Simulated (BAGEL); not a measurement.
**CH6B2O (SMILES BB(C)O), step by step**

Aim: a series of 15 runs (PBE0/6-31G*, RI-MP2/6-31G*) of CH6B2O. 

The results are computed with BAGEL 1.2.2.

1 further run of the same task is left out (set aside as unsound or not needed).

## 1. The molecule

CH6B2O: 10 atoms, total charge 0, spin state singlet. As SMILES, `BB(C)O`. One bond was lengthened or shortened from a relaxed shape.

Bond lengths: B1–B2 1.429 Å, B2–C3 1.575 Å, B2–O4 1.367 Å, B1–H5 1.201 Å, B1–H6 1.200 Å, C3–H7 1.093 Å, C3–H8 1.094 Å, C3–H9 1.097 Å, O4–H10 0.959 Å. Some angles: B1–B2–C3 118.7°, B1–B2–O4 125.5°, C3–B2–O4 115.8°, B2–B1–H5 121.9°, B2–B1–H6 122.5°, B2–C3–H7 113.8°, B2–C3–H8 111.5°, B2–C3–H9 108.5°, B2–O4–H10 114.4°, H5–B1–H6 115.4°.

## 2. The energy at PBE0/6-31G(d) (density fitting with svp-jkfit, spherical functions) (run 1)

Input file calc.json:

```json
{ "bagel": [

{
  "title": "molecule",
  "basis": "6-31gs.json",
  "df_basis": "svp-jkfit",
  "angstrom": false,
  "geometry": [
    { "atom": "B", "xyz": [ -1.77707955,  1.34108383, -1.07608186 ] },
    { "atom": "B", "xyz": [  0.54688674,  0.08673843, -0.51211578 ] },
    { "atom": "C", "xyz": [  0.71299367, -1.57735440,  1.95057531 ] },
    { "atom": "O", "xyz": [  2.70722165,  0.22260974, -1.92355222 ] },
    { "atom": "H", "xyz": [ -3.38901593,  0.36844179, -2.34238734 ] },
    { "atom": "H", "xyz": [ -2.31187204,  3.36705921, -0.20699682 ] },
    { "atom": "H", "xyz": [ -1.03273533, -2.59081452,  2.39220430 ] },
    { "atom": "H", "xyz": [  2.26842724, -2.93379981,  1.84380578 ] },
    { "atom": "H", "xyz": [  1.08224615, -0.32975721,  3.56534628 ] },
    { "atom": "H", "xyz": [  2.58004308,  1.28463582, -3.38695613 ] }
  ]
},
{
  "title": "ks",
  "xc_func": "pbe0"
},
{
  "title": "print",
  "file": "orbitals.molden",
  "orbitals": true
}

]}
```

The basis set 6-31G* is read from a file made from the Basis Set Exchange's data (not shown).

The run is started by

```
$ BAGEL_NUM_THREADS=1 BAGEL calc.json > calc.out
```

What it wrote:

```text
* using 1 threads per process

  ===============================================================
  ===============================================================

  *** Geometry ***

  { "atom" : "B", "xyz" : [     -1.777080,      1.341084,     -1.076082 ] },
  { "atom" : "B", "xyz" : [      0.546887,      0.086738,     -0.512116 ] },
  { "atom" : "C", "xyz" : [      0.712994,     -1.577354,      1.950575 ] },
  { "atom" : "O", "xyz" : [      2.707222,      0.222610,     -1.923552 ] },
  { "atom" : "H", "xyz" : [     -3.389016,      0.368442,     -2.342387 ] },
  { "atom" : "H", "xyz" : [     -2.311872,      3.367059,     -0.206997 ] },
  { "atom" : "H", "xyz" : [     -1.032735,     -2.590815,      2.392204 ] },
  { "atom" : "H", "xyz" : [      2.268427,     -2.933800,      1.843806 ] },
  { "atom" : "H", "xyz" : [      1.082246,     -0.329757,      3.565346 ] },
  { "atom" : "H", "xyz" : [      2.580043,      1.284636,     -3.386956 ] },

  Number of auxiliary basis functions:      410

  Since a DF basis is specified, we compute 2- and 3-index integrals:
    o Being stored without compression. Storage requirement is 0.015 GB

  Number of basis functions:       68
  Number of electrons      :       30

    * METHOD: MOLECULE                             0.16

  *** Kohn-Sham DFT ***

    * Removing 19183 points whose weight is below 1.00e-10
    * Grid points: 129877

  === Nuclear Repulsion ===
   100.4936682996

       - DIIS with orbital gradients will be used.

  === KS iteration (pbe0 / 6-31gs.json) ===
      0       -138.41436107          0.15547556           0.26
      1       -124.64845115          0.15239141           0.26
      2       -127.85689719          0.21687430           0.26
      3       -153.94045841          0.14280691           0.26
      4       -160.18865522          0.09588196           0.26
      5       -165.47828895          0.05294233           0.26
      6       -165.72486946          0.04499782           0.25
      7       -166.35235790          0.01282022           0.25
      8       -166.37762553          0.00919391           0.26
      9       -166.39932823          0.00188161           0.26
     10       -166.40054874          0.00020112           0.26
     11       -166.40056138          0.00008270           0.27
     12       -166.40056346          0.00004004           0.27
     13       -166.40056394          0.00000518           0.26
     14       -166.40056395          0.00000100           0.26
     15       -166.40056395          0.00000076           0.27
     16       -166.40056395          0.00000022           0.27
     17       -166.40056395          0.00000005           0.26
     18       -166.40056395          0.00000003           0.26
     19       -166.40056395          0.00000001           0.26
     20       -166.40056395          0.00000000           0.26
    * SCF iteration converged.

    * Permanent dipole moment:
           (    0.053122,    -0.261660,     0.288579) a.u.

    * METHOD: KS                                   6.21

    * METHOD: PRINT                                0.01

  ===============================================================
```

It took 6.6 s on 1 thread of Arm Neoverse V1, shared host; peak memory 0.4 GiB.

## 3. Bond 2-1 at 1.681 A: a single-point energy at RI-MP2/6-31G(d) (density fitting with svp-jkfit, spherical functions) (run 2)

Input file calc.json:

```json
{ "bagel": [

{
  "title": "molecule",
  "basis": "6-31gs.json",
  "df_basis": "svp-jkfit",
  "angstrom": false,
  "geometry": [
    { "atom": "B", "xyz": [    -2.18723138,     1.56245957,    -1.17561374 ] },
    { "atom": "B", "xyz": [     0.54688674,     0.08673843,    -0.51211578 ] },
    { "atom": "C", "xyz": [     0.71299367,    -1.57735440,     1.95057531 ] },
    { "atom": "O", "xyz": [     2.70722165,     0.22260974,    -1.92355222 ] },
    { "atom": "H", "xyz": [    -3.79916776,     0.58981754,    -2.44191922 ] },
    { "atom": "H", "xyz": [    -2.72202387,     3.58843495,    -0.30652870 ] },
    { "atom": "H", "xyz": [    -1.03273533,    -2.59081452,     2.39220430 ] },
    { "atom": "H", "xyz": [     2.26842724,    -2.93379981,     1.84380578 ] },
    { "atom": "H", "xyz": [     1.08224615,    -0.32975721,     3.56534628 ] },
    { "atom": "H", "xyz": [     2.58004308,     1.28463582,    -3.38695613 ] }
  ]
},

{
  "title": "hf"
},

{
  "title": "mp2",
  "ncore": 4
}

]}
```

The basis set 6-31G* is read from a file made from the Basis Set Exchange's data (not shown).

The run is started by

```
$ BAGEL_NUM_THREADS=1 BAGEL calc.json > calc.out
```

What it wrote:

```text
* using 1 threads per process

  ===============================================================
  ===============================================================

  *** Geometry ***

  { "atom" : "B", "xyz" : [     -2.187231,      1.562460,     -1.175614 ] },
  { "atom" : "B", "xyz" : [      0.546887,      0.086738,     -0.512116 ] },
  { "atom" : "C", "xyz" : [      0.712994,     -1.577354,      1.950575 ] },
  { "atom" : "O", "xyz" : [      2.707222,      0.222610,     -1.923552 ] },
  { "atom" : "H", "xyz" : [     -3.799168,      0.589818,     -2.441919 ] },
  { "atom" : "H", "xyz" : [     -2.722024,      3.588435,     -0.306529 ] },
  { "atom" : "H", "xyz" : [     -1.032735,     -2.590815,      2.392204 ] },
  { "atom" : "H", "xyz" : [      2.268427,     -2.933800,      1.843806 ] },
  { "atom" : "H", "xyz" : [      1.082246,     -0.329757,      3.565346 ] },
  { "atom" : "H", "xyz" : [      2.580043,      1.284636,     -3.386956 ] },

  Number of auxiliary basis functions:      410

  Since a DF basis is specified, we compute 2- and 3-index integrals:
    o Being stored without compression. Storage requirement is 0.015 GB

  Number of basis functions:       68
  Number of electrons      :       30

    * METHOD: MOLECULE                             0.16

  *** RHF ***

  === Nuclear Repulsion ===
    97.1421247916

      * DIIS with orbital gradients will be used.

  === RHF iteration (6-31gs.json) ===
      0       -165.41278674          0.02291741           0.03
      1       -165.55041192          0.01322570           0.03
      2       -165.60167870          0.00225402           0.03
      3       -165.60373915          0.00059499           0.03
      4       -165.60387431          0.00010063           0.03
      5       -165.60388099          0.00003146           0.03
      6       -165.60388176          0.00001497           0.03
      7       -165.60388197          0.00000621           0.03
      8       -165.60388202          0.00000146           0.03
      9       -165.60388202          0.00000040           0.03
     10       -165.60388202          0.00000018           0.03
     11       -165.60388202          0.00000005           0.03
     12       -165.60388202          0.00000002           0.03
     13       -165.60388202          0.00000001           0.03
    * SCF iteration converged.

    * Permanent dipole moment:
           (    0.158907,    -0.329241,     0.345024) a.u.

    * METHOD: HF                                   0.47

  *** RHF ***

  === Nuclear Repulsion ===
    97.1421247916

      * DIIS with orbital gradients will be used.

  === RHF iteration (6-31gs.json) ===
      0       -165.60388202          0.00000000           0.03
    * SCF iteration converged.

    * Permanent dipole moment:
           (    0.158907,    -0.329241,     0.345024) a.u.

  === DF-MP2 calculation ===

    * freezing 4 orbitals
    * 3-index integral transformation done
    * assembly done

      MP2 correlation energy:   -0.4512971171      0.02

      MP2 total energy:       -166.0551791359

    * METHOD: MP2                                  0.09

  ===============================================================
```

Run time: 0.85 s. Hardware: 1 thread of Arm Neoverse V1, shared host; peak memory 0.15 GiB.

Run 3 isn't shown in full; the table further down has it.

## 4. Bond 2-1 at 1.933 A: a single-point energy at RI-MP2/6-31G(d) (density fitting with svp-jkfit, spherical functions) (run 4)

Input file mp2.json:

```json
{ "bagel": [

{
  "title": "molecule",
  "basis": "6-31gs.json",
  "df_basis": "svp-jkfit",
  "geometry": [
    { "atom": "B", "xyz": [    -2.59721880,     1.78374650,    -1.27510593 ] },
    { "atom": "B", "xyz": [     0.54688674,     0.08673843,    -0.51211578 ] },
    { "atom": "C", "xyz": [     0.71299367,    -1.57735440,     1.95057531 ] },
    { "atom": "O", "xyz": [     2.70722165,     0.22260974,    -1.92355222 ] },
    { "atom": "H", "xyz": [    -4.20915518,     0.81110447,    -2.54141141 ] },
    { "atom": "H", "xyz": [    -3.13201129,     3.80972188,    -0.40602089 ] },
    { "atom": "H", "xyz": [    -1.03273533,    -2.59081452,     2.39220430 ] },
    { "atom": "H", "xyz": [     2.26842724,    -2.93379981,     1.84380578 ] },
    { "atom": "H", "xyz": [     1.08224615,    -0.32975721,     3.56534628 ] },
    { "atom": "H", "xyz": [     2.58004308,     1.28463582,    -3.38695613 ] }
  ]
},

{
  "title": "hf"
},

{
  "title": "mp2",
  "ncore": 4
}

]}
```

The basis set 6-31G* is read from a file made from the Basis Set Exchange's data (not shown).

The run is started by

```
$ BAGEL_NUM_THREADS=1 BAGEL mp2.json > mp2.out
```

What it wrote:

```text
* using 1 threads per process

  ===============================================================
  ===============================================================

  *** Geometry ***

  { "atom" : "B", "xyz" : [     -2.597219,      1.783746,     -1.275106 ] },
  { "atom" : "B", "xyz" : [      0.546887,      0.086738,     -0.512116 ] },
  { "atom" : "C", "xyz" : [      0.712994,     -1.577354,      1.950575 ] },
  { "atom" : "O", "xyz" : [      2.707222,      0.222610,     -1.923552 ] },
  { "atom" : "H", "xyz" : [     -4.209155,      0.811104,     -2.541411 ] },
  { "atom" : "H", "xyz" : [     -3.132011,      3.809722,     -0.406021 ] },
  { "atom" : "H", "xyz" : [     -1.032735,     -2.590815,      2.392204 ] },
  { "atom" : "H", "xyz" : [      2.268427,     -2.933800,      1.843806 ] },
  { "atom" : "H", "xyz" : [      1.082246,     -0.329757,      3.565346 ] },
  { "atom" : "H", "xyz" : [      2.580043,      1.284636,     -3.386956 ] },

  Number of auxiliary basis functions:      410

  Since a DF basis is specified, we compute 2- and 3-index integrals:
    o Being stored without compression. Storage requirement is 0.015 GB

  Number of basis functions:       68
  Number of electrons      :       30

    * METHOD: MOLECULE                             0.16

  *** RHF ***

  === Nuclear Repulsion ===
    94.3953713567

      * DIIS with orbital gradients will be used.

  === RHF iteration (6-31gs.json) ===
      0       -165.39841896          0.02302120           0.03
      1       -165.53729693          0.01335739           0.03
      2       -165.59067286          0.00224317           0.03
      3       -165.59282640          0.00058496           0.03
      4       -165.59296329          0.00009119           0.03
      5       -165.59296864          0.00002080           0.03
      6       -165.59296895          0.00000859           0.03
      7       -165.59296901          0.00000372           0.03
      8       -165.59296903          0.00000132           0.03
      9       -165.59296903          0.00000043           0.03
     10       -165.59296903          0.00000020           0.03
     11       -165.59296903          0.00000005           0.03
     12       -165.59296903          0.00000001           0.03
     13       -165.59296903          0.00000001           0.03
    * SCF iteration converged.

    * Permanent dipole moment:
           (    0.116982,    -0.304460,     0.332814) a.u.

    * METHOD: HF                                   0.47

  *** RHF ***

  === Nuclear Repulsion ===
    94.3953713567

      * DIIS with orbital gradients will be used.

  === RHF iteration (6-31gs.json) ===
      0       -165.59296903          0.00000000           0.03
    * SCF iteration converged.

    * Permanent dipole moment:
           (    0.116982,    -0.304460,     0.332814) a.u.

  === DF-MP2 calculation ===

    * freezing 4 orbitals
    * 3-index integral transformation done
    * assembly done

      MP2 correlation energy:   -0.4496127783      0.02

      MP2 total energy:       -166.0425818062

    * METHOD: MP2                                  0.09

  ===============================================================
```

Run time: 0.84 s. Hardware: 1 thread of Arm Neoverse V1, shared host; peak memory 0.15 GiB.

Runs 5 to 14 aren't shown in full; the table further down has their settings and results.

[end of part 1 of 2]
